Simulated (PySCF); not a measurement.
# SiHg⁺ (quartet) from a short PySCF script

Wanted: energy and properties of SiHg⁺ (quartet) from PySCF.

The runs use PySCF 2.14.0; method and basis as typed in the script.

10 further runs of the same task are left out: 1 for a known fault of the program, 9 that didn't finish.

## Step 1: The script as written

Input file input.py:

```python
from pyscf import gto, dft

mol = gto.M(
    atom='Si 0 0 0; Hg 0 0 0',
    basis='def2-svpd',
    ecp={'Hg': 'def2-svpd'},
    charge=1,
    spin=3,
    symmetry=True,
    verbose=3,
)
mf = dft.UKS(mol, xc='wb97')
mf.kernel()
mf.mulliken_pop()
mf.dip_moment()
print('orbital energies (hartree):', [e[max(0, n-3):n+3].round(4) for e, n in zip(mf.mo_energy, mol.nelec)])
```

Command:

```console
$ python input.py
```

Output:

```text
AssertionError
```

It took 0.67 s on 1 thread, shared host.

## Step 2: Reading the log

The run stopped before any cycle. The atoms are so close that the set-up stops.

## Step 3: After the edit

input.py, as its differences from that of step 1:

```diff
@@ -3,3 +3,3 @@
 mol = gto.M(
-    atom='Si 0 0 0; Hg 0 0 0',
+    atom='Si 0 0 0; Hg 0 0 2.72',
     basis='def2-svpd',
```

Command:

```console
$ python input.py
```

The end of its log:

```text
[... earlier lines left out ...]
charge of  0Si =      0.18837  (     8.03255      5.77908 )
charge of  1Hg =      0.81163  (     9.96745      9.22092 )

WARN: System has nonzero charge 1; the dipole moment is origin-dependent.
Location of origin: [0. 0. 0.]

Dipole moment(X, Y, Z, Debye):  0.00000,  0.00000, 10.02188
orbital energies (hartree): [array([-0.6213, -0.4878, -0.4878, -0.2458, -0.1408, -0.1408]), array([-0.8284, -0.8284, -0.6953, -0.3677, -0.2044, -0.1998])]
```

Wall time 6.5 s (1 thread, shared host).

## Step 4: Results

| quantity | value |
| --- | --- |
| first try | stops with AssertionError |
| edit | bond length: 0 Å → 2.72 Å |
| second try | E(SCF) = -442.431787 Eh, ⟨S²⟩ = 3.766 |

What this shows: With that edit the run ends normally. The bond length is a typed value, not an optimised one. The dipole of an ion depends on the origin. The quartet is typed in the script; nothing here shows that it is the ground state.
